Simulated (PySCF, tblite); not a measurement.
# CH₁₂ClFGeO₃Si₃Sn, a cluster model of a defect (Sn site with back bonds O, F, Cl): infrared bands, NMR shifts and electronic excitations, part 2 of 2

tblite 0.8.0 and PySCF 2.14.0. Atoms count from 0, parts from 1. Earlier steps stand in the parts before.

### Step 4. Shielding tensors: PBE0/def2-SVP+pcSseg-1

The job: settings as JSON, then the geometry in Å.

```
{"job": {"kind": "nmr", "xc": "PBE0", "basis": {"default": "pcSseg-1", "Sn": "def2-SVP"}}, "charge": 0, "multiplicity": 1}
Sn     0.677450     1.142052     0.988728
O      2.389538     0.441776    -0.189959
F     -0.120365     2.618448    -0.200056
Cl     2.030454     2.540866     2.410211
Si    -0.698272    -0.774468    -0.473869
O      0.706923    -1.234959    -1.012954
Si     2.428429    -1.117037    -1.380602
C     -1.436209    -1.709651     0.990692
Si    -1.036187    -0.830328     2.636001
O     -1.642387     0.222315    -1.246639
Ge    -2.034184     1.882506    -2.016533
H      3.193158     0.953831    -0.119989
H      2.807435    -0.161771    -2.407421
H      2.327479    -2.321126    -2.260629
H      3.340807    -1.678851    -0.402376
H     -2.525639    -1.808704     0.881526
H     -1.037822    -2.734147     1.015703
H      0.374778    -0.884132     2.973090
H     -1.570520     0.520275     2.694120
H     -1.732162    -1.590558     3.673832
H     -0.782072     2.343993    -2.641628
H     -3.076846     1.499776    -3.009044
H     -2.583785     2.679895    -0.902204
```

With the program's defaults for keys left out, this is: GIAO PBE0/pcSseg-1 Sn:def2-SVP NMR shielding, scalar relativity only through core potentials, gas phase.

The program printed:

```text
coarse grid: 96680 points
cycle   1  E = -3980.4488189111  dE = -1.388e+01  |g| = 4.370e+00  |ddm| = 1.072e+01
cycle   2  E = -3810.8847033032  dE =  1.696e+02  |g| = 1.452e+01  |ddm| = 1.046e+02
cycle   3  E = -3987.1068932805  dE = -1.762e+02  |g| = 2.485e+00  |ddm| = 1.026e+02
cycle   4  E = -3988.1858293444  dE = -1.079e+00  |g| = 2.225e+00  |ddm| = 9.796e+00
cycle   5  E = -3989.5250856318  dE = -1.339e+00  |g| = 4.292e-01  |ddm| = 3.285e+00
cycle   6  E = -3989.5458850868  dE = -2.080e-02  |g| = 3.067e-01  |ddm| = 5.614e-01
cycle   7  E = -3989.5617336960  dE = -1.585e-02  |g| = 9.095e-02  |ddm| = 3.324e-01
cycle   8  E = -3989.5634930017  dE = -1.759e-03  |g| = 2.117e-02  |ddm| = 9.405e-02
cycle   9  E = -3989.5635773120  dE = -8.431e-05  |g| = 1.109e-02  |ddm| = 2.378e-02
cycle  10  E = -3989.5636096935  dE = -3.238e-05  |g| = 5.046e-03  |ddm| = 1.752e-02
cycle  11  E = -3989.5636143188  dE = -4.625e-06  |g| = 2.459e-03  |ddm| = 6.757e-03
final grid: 195512 points
cycle  12  E = -3989.5636313356  dE =  1.568e-06  |g| = 4.063e-03  |ddm| = 5.344e-03
cycle  13  E = -3989.5636249877  dE =  6.348e-06  |g| = 7.301e-03  |ddm| = 7.949e-03
cycle  14  E = -3989.5636342908  dE = -9.303e-06  |g| = 3.920e-04  |ddm| = 4.904e-03
cycle  15  E = -3989.5636343256  dE = -3.474e-08  |g| = 4.816e-05  |ddm| = 4.666e-04
cycle  16  E = -3989.5636343260  dE = -4.457e-10  |g| = 1.874e-05  |ddm| = 5.183e-05
converged SCF energy = -3989.5636343260

GIAO shielding tensors (ppm)
atom      isotropic    diamagn.    paramagn.     s11        s22        s33       span
  0 Sn         nan         nan         nan        nan        nan        nan        nan
  1 O      187.876     399.787    -211.911    137.868    171.164    254.596    116.729
  2 F      260.051     477.759    -217.707    166.692    277.816    335.646    168.954
  3 Cl     778.078    1150.366    -372.288    606.852    668.233   1059.148    452.296
  4 Si     357.227     884.994    -527.767    319.139    350.082    402.459     83.320
  5 O      184.864     402.339    -217.476    122.169    177.458    254.964    132.796
  6 Si     445.555     873.520    -427.965    310.308    446.290    580.067    269.759
  7 C      187.711     263.098     -75.387    177.756    179.445    205.933     28.177
  8 Si     418.902     879.461    -460.559    402.421    408.646    445.640     43.220
  9 O      240.448     405.711    -165.263    199.529    228.107    293.708     94.179
 10 Ge    1355.039    2754.839   -1399.799   1221.165   1263.715   1580.238    359.072
 11 H       29.487      35.339      -5.852     22.162     26.719     39.579     17.417
 12 H       26.305      28.554      -2.249     21.540     24.993     32.382     10.842
 13 H       26.690      27.225      -0.535     22.379     25.026     32.665     10.285
 14 H       26.323      28.487      -2.164     21.125     25.307     32.538     11.413
 15 H       30.807      30.094       0.712     25.409     27.641     39.370     13.962
 16 H       30.710      30.704       0.006     25.720     27.331     39.079     13.359
 17 H       27.812      30.694      -2.882     22.692     29.148     31.596      8.904
 18 H       27.828      30.688      -2.860     23.290     28.608     31.586      8.295
 19 H       27.171      28.013      -0.842     22.701     24.155     34.658     11.957
 20 H       26.087      29.597      -3.511     18.858     24.287     35.114     16.256
 21 H       26.580      27.700      -1.120     19.053     22.137     38.549     19.496
 22 H       26.248      29.492      -3.244     19.012     24.242     35.490     16.479
```

Run time: 5.5 min. Hardware: 1 thread of Intel Xeon at 2.70GHz, shared host; peak memory 1.8 GiB.

No reference compound was run at this level, so shieldings alone are listed.

| atoms | environment | σ (ppm) |
| --- | --- | --- |
| C7 | carbon bonded to 2 Si, 2 H | 187.7 |
| H20 | hydrogen on a germanium bonded to O | 26.09 |
| H22 | hydrogen on a germanium bonded to O | 26.25 |
| H12 |  | 26.31 |
| H14 |  | 26.32 |
| H21 | hydrogen on a germanium bonded to O | 26.58 |
| H13 |  | 26.69 |
| H19 | hydrogen on a silicon bonded to C | 27.17 |
| H17 | hydrogen on a silicon bonded to C | 27.81 |
| H18 | hydrogen on a silicon bonded to C | 27.83 |
| H11 |  | 29.49 |
| H16 | hydrogen on a carbon bonded to 2 Si | 30.71 |
| H15 | hydrogen on a carbon bonded to 2 Si | 30.81 |
| O5 | oxygen bonded to 2 Si | 184.9 |
| O1 |  | 187.9 |
| O9 | oxygen bonded to Ge, Si | 240.4 |
| F2 | fluorine bonded to Sn | 260.1 |
| Cl3 | chlorine bonded to Sn | 778 |
| Si4 | silicon bonded to C, 2 O, Sn | 357.2 |
| Si8 | silicon bonded to C, 3 H | 418.9 |
| Si6 |  | 445.6 |
| Ge10 | germanium bonded to O, 3 H | 1355 |

Atoms past Kr carry core potentials, so their printed shieldings have no meaning and are left out of the table.

The run also stored atomic charges by several schemes (e):

| atoms | Mulliken | ESP fit |
| --- | --- | --- |
| Sn0 | 0.87 | 0.59 |
| O1 | -0.71 | -0.64 |
| F2 | -0.53 | -0.41 |
| Cl3 | -0.40 | -0.29 |
| Si4 | 1.31 | 1.05 |
| O5 | -0.73 | -0.51 |
| Si6 | 0.83 | 0.69 |
| C7 | -0.89 | -0.67 |
| Si8 | 0.35 | 0.42 |
| O9 | -0.82 | -0.56 |
| Ge10 | 0.58 | 0.52 |

Mayer bond orders: Sn0–O1 0.52, Sn0–F2 0.69, Sn0–Cl3 0.78, Sn0–Si4 0.37, Si4–O5 1.19, O5–Si6 0.61, Si4–C7 0.92, C7–Si8 0.86, Si4–O9 1.21, O9–Ge10 0.52.

With diffuse functions Mulliken charges and Mayer bond orders lose their meaning; the other schemes are steadier.

### Step 5. Nuclear shieldings: HF/def2-SVP+cc-pVDZ

The job, as its differences from that of step 4:

```diff
@@ -1,2 +1,2 @@
-{"job": {"kind": "nmr", "xc": "PBE0", "basis": {"default": "pcSseg-1", "Sn": "def2-SVP"}}, "charge": 0, "multiplicity": 1}
+{"job": {"kind": "nmr", "xc": "HF", "basis": {"default": "cc-pVDZ", "Sn": "def2-SVP"}, "pop": true, "scf": {"guess": "minao"}}, "charge": 0, "multiplicity": 1}
 Sn     0.677450     1.142052     0.988728
```

Level: GIAO HF/cc-pVDZ Sn:def2-SVP NMR shielding, scalar relativity only through core potentials, gas phase.

The program printed:

```text
final grid: 195512 points
cycle   1  E = -3981.6990062284  dE = -2.106e+01  |g| = 2.688e+00  |ddm| = 1.051e+01
cycle   2  E = -3981.9159727183  dE = -2.170e-01  |g| = 2.299e+00  |ddm| = 1.014e+01
cycle   3  E = -3984.0071335019  dE = -2.091e+00  |g| = 3.506e-01  |ddm| = 7.299e+00
cycle   4  E = -3984.0536057519  dE = -4.647e-02  |g| = 1.355e-01  |ddm| = 8.466e-01
cycle   5  E = -3984.0588731910  dE = -5.267e-03  |g| = 3.945e-02  |ddm| = 2.670e-01
cycle   6  E = -3984.0596272039  dE = -7.540e-04  |g| = 1.341e-02  |ddm| = 1.071e-01
cycle   7  E = -3984.0597258774  dE = -9.867e-05  |g| = 3.686e-03  |ddm| = 3.991e-02
cycle   8  E = -3984.0597359852  dE = -1.011e-05  |g| = 1.518e-03  |ddm| = 1.400e-02
cycle   9  E = -3984.0597372434  dE = -1.258e-06  |g| = 5.765e-04  |ddm| = 4.494e-03
cycle  10  E = -3984.0597374441  dE = -2.007e-07  |g| = 1.808e-04  |ddm| = 1.917e-03
cycle  11  E = -3984.0597374689  dE = -2.485e-08  |g| = 6.836e-05  |ddm| = 6.401e-04
cycle  12  E = -3984.0597374725  dE = -3.591e-09  |g| = 2.137e-05  |ddm| = 2.733e-04
cycle  13  E = -3984.0597374728  dE = -3.001e-10  |g| = 9.439e-06  |ddm| = 6.958e-05
converged SCF energy = -3984.0597374728

GIAO shielding tensors (ppm)
atom      isotropic    diamagn.    paramagn.     s11        s22        s33       span
  0 Sn         nan         nan         nan        nan        nan        nan        nan
  1 O      229.728     393.903    -164.175    196.109    211.011    282.064     85.956
  2 F      352.350     479.295    -126.945    278.414    373.938    404.696    126.282
  3 Cl     946.441    1151.001    -204.559    837.259    895.629   1106.437    269.178
  4 Si     465.998     884.740    -418.743    442.077    442.685    513.231     71.154
  5 O      241.363     396.574    -155.211    191.855    238.020    294.214    102.360
  6 Si     547.567     873.272    -325.705    447.422    557.686    637.594    190.171
  7 C      208.998     247.370     -38.372    199.958    205.190    221.846     21.889
  8 Si     507.824     878.421    -370.597    492.590    507.734    523.148     30.558
  9 O      289.886     397.504    -107.618    253.727    285.558    330.371     76.644
 10 Ge    1711.509    2751.498   -1039.989   1631.793   1664.603   1838.131    206.339
 11 H       30.686      35.420      -4.734     21.950     27.794     42.315     20.365
 12 H       27.408      29.861      -2.453     22.537     26.294     33.393     10.855
 13 H       27.722      28.862      -1.140     23.041     25.947     34.179     11.138
 14 H       27.435      29.739      -2.304     22.226     26.644     33.436     11.210
 15 H       31.583      29.030       2.553     26.054     28.357     40.336     14.281
 16 H       31.488      29.537       1.951     26.319     28.095     40.050     13.731
 17 H       28.688      31.503      -2.815     23.573     30.256     32.234      8.661
 18 H       28.652      31.391      -2.739     23.978     29.699     32.281      8.303
 19 H       28.136      28.470      -0.334     23.592     24.936     35.879     12.287
 20 H       27.111      30.450      -3.340     19.671     25.101     36.560     16.889
 21 H       27.553      28.551      -0.998     19.829     22.861     39.970     20.140
 22 H       27.243      30.233      -2.990     19.852     25.024     36.854     17.003
```

Run time: 1.9 min. Hardware: 1 thread of Intel Xeon at 2.70GHz, shared host; peak memory 1.4 GiB.

In short: σ C7 209.0, O1 229.7, O5 241.4, O9 289.9, H20 27.11, H22 27.24 ppm.

### Step 6. Ultraviolet spectrum: BP86/STO-3G

The job, as its differences from that of step 5:

```diff
@@ -1,2 +1,2 @@
-{"job": {"kind": "nmr", "xc": "HF", "basis": {"default": "cc-pVDZ", "Sn": "def2-SVP"}, "pop": true, "scf": {"guess": "minao"}}, "charge": 0, "multiplicity": 1}
+{"job": {"kind": "uv", "xc": "BP86", "basis": "STO-3G", "nstates": 6, "ntriplets": 0, "tda": false, "scf": {"level_shift": 0.9, "max_cycle": 84}}, "charge": 0, "multiplicity": 1}
 Sn     0.677450     1.142052     0.988728
```

With the program's defaults for keys left out, this is: TDDFT BP86/STO-3G, vertical, gas phase, core orbitals frozen in the response.

The program printed (excerpt; [...] marks lines left out):

```text
final grid: 195512 points
cycle   1  E = -9697.9855251212  dE = -1.789e+01  |g| = 1.200e+00  |ddm| = 5.648e+00
cycle   2  E = -9698.5957974129  dE = -6.103e-01  |g| = 3.419e-01  |ddm| = 1.838e+00
cycle   3  E = -9698.6544291896  dE = -5.863e-02  |g| = 1.797e-01  |ddm| = 4.964e-01
cycle   4  E = -9698.6706061763  dE = -1.618e-02  |g| = 1.238e-01  |ddm| = 2.482e-01
cycle   5  E = -9698.6784403133  dE = -7.834e-03  |g| = 8.443e-02  |ddm| = 1.607e-01
cycle   6  E = -9698.6819270020  dE = -3.487e-03  |g| = 6.448e-02  |ddm| = 1.108e-01
cycle   7  E = -9698.6838580509  dE = -1.931e-03  |g| = 4.977e-02  |ddm| = 7.997e-02
cycle   8  E = -9698.6849857451  dE = -1.128e-03  |g| = 3.811e-02  |ddm| = 6.000e-02
cycle   9  E = -9698.6856347893  dE = -6.490e-04  |g| = 2.953e-02  |ddm| = 4.588e-02
cycle  10  E = -9698.6860239597  dE = -3.892e-04  |g| = 2.320e-02  |ddm| = 3.550e-02
[... 31 cycles left out ...]
cycle  42  E = -9698.6866878313  dE = -5.712e-09  |g| = 9.425e-05  |ddm| = 1.508e-04
cycle  43  E = -9698.6866878356  dE = -4.336e-09  |g| = 8.214e-05  |ddm| = 1.316e-04
cycle  44  E = -9698.6866878389  dE = -3.263e-09  |g| = 7.281e-05  |ddm| = 1.152e-04
cycle  45  E = -9698.6866878414  dE = -2.508e-09  |g| = 6.511e-05  |ddm| = 1.010e-04
cycle  46  E = -9698.6866878434  dE = -1.992e-09  |g| = 5.698e-05  |ddm| = 8.966e-05
cycle  47  E = -9698.6866878449  dE = -1.583e-09  |g| = 4.972e-05  |ddm| = 7.825e-05
cycle  48  E = -9698.6866878461  dE = -1.139e-09  |g| = 4.406e-05  |ddm| = 6.867e-05
cycle  49  E = -9698.6866878470  dE = -9.459e-10  |g| = 3.937e-05  |ddm| = 6.045e-05
cycle  50  E = -9698.6866878477  dE = -7.021e-10  |g| = 3.504e-05  |ddm| = 5.310e-05
cycle  51  E = -9698.6866878483  dE = -5.530e-10  |g| = 3.135e-05  |ddm| = 4.674e-05
level shift removed, Fock matrix diagonalised once more
converged SCF energy = -9698.6866878483

Static polarisability (au): isotropic 110.368, principal 92.728 109.810 128.567

Singlet excitations
state   eV       nm        f      main configurations
  1   3.3209    373.3   0.00675   H->L+1 0.67, H->L 0.31
  2   3.6148    343.0   0.03595   H->L 0.48, H->L+1 0.28, H-1->L 0.09
  3   3.9177    316.5   0.00803   H-1->L 0.77, H-1->L+1 0.12
  4   4.0411    306.8   0.00243   H-2->L 0.77, H-1->L+1 0.12
  5   4.1605    298.0   0.00811   H-1->L+1 0.61, H-2->L+1 0.27
  6   4.4368    279.4   0.00709   H-3->L+1 0.55, H-3->L 0.32
```

It took 3.9 min on 1 thread of Intel Xeon at 2.70GHz, shared host; peak memory 0.64 GiB.

The run ended normally, but its values are not to be used for the molecule: the basis STO-3G is minimal.

### Step 7. Side by side: NMR shifts

Isotropic shieldings (ppm) of some atoms, chosen among heavy atoms and hydrogens apart, with basis size and wall time:

| run | H14 | H11 | F2 | Cl3 | Si4 | Si6 | Ge10 | functions | time |
| --- | --- | --- | --- | --- | --- | --- | --- | --- | --- |
| PBE0/def2-SVP+pcSseg-1 | 26.32 | 29.49 | 260.1 | 778 | 357.2 | 445.6 | 1355 | 308 | 5.5 min |
| HF/def2-SVP+cc-pVDZ | 27.44 | 30.69 | 352.3 | 946 | 466.0 | 547.6 | 1712 | 255 | 1.9 min |

### Step 8. What came out

What follows sums up all 2 parts.

```
                                   quantity                                                                                        value
  strongest single infrared mode (GFN1-xTB)                                                                                     864 cm⁻¹
shieldings of C, H (PBE0/def2-SVP+pcSseg-1)  C7 187.7, H20 26.1, H22 26.2, H12 26.3, H14 26.3, H21 26.6, H13 26.7, H19 27.2 ppm and more
             range of the shielding of Ge10                                                                             1355 to 1712 ppm
                                       runs                                            5, of which 0 failed and 1 ended on unsound input
```

In words: No mode is imaginary at GFN1-xTB; the softest lies at 20 cm⁻¹. At PBE0/def2-SVP+pcSseg-1: The widest tensor belongs to Cl3: span 452 ppm, with a paramagnetic part of -372 ppm. Across the 2 runs the shielding of Ge10 moves most, between 1355 (PBE0/def2-SVP+pcSseg-1) and 1712 ppm (HF/def2-SVP+cc-pVDZ). Tight-binding geometries are rough for metal atoms; that holds for every run here that uses one unrelaxed. Spin-orbit coupling is left out, which matters for shieldings and couplings at and beside the heavy atoms. A capped cluster stands for the solid here, so long-range fields and strain are missing, and bands or shifts of the capping hydrogens have no counterpart in it.
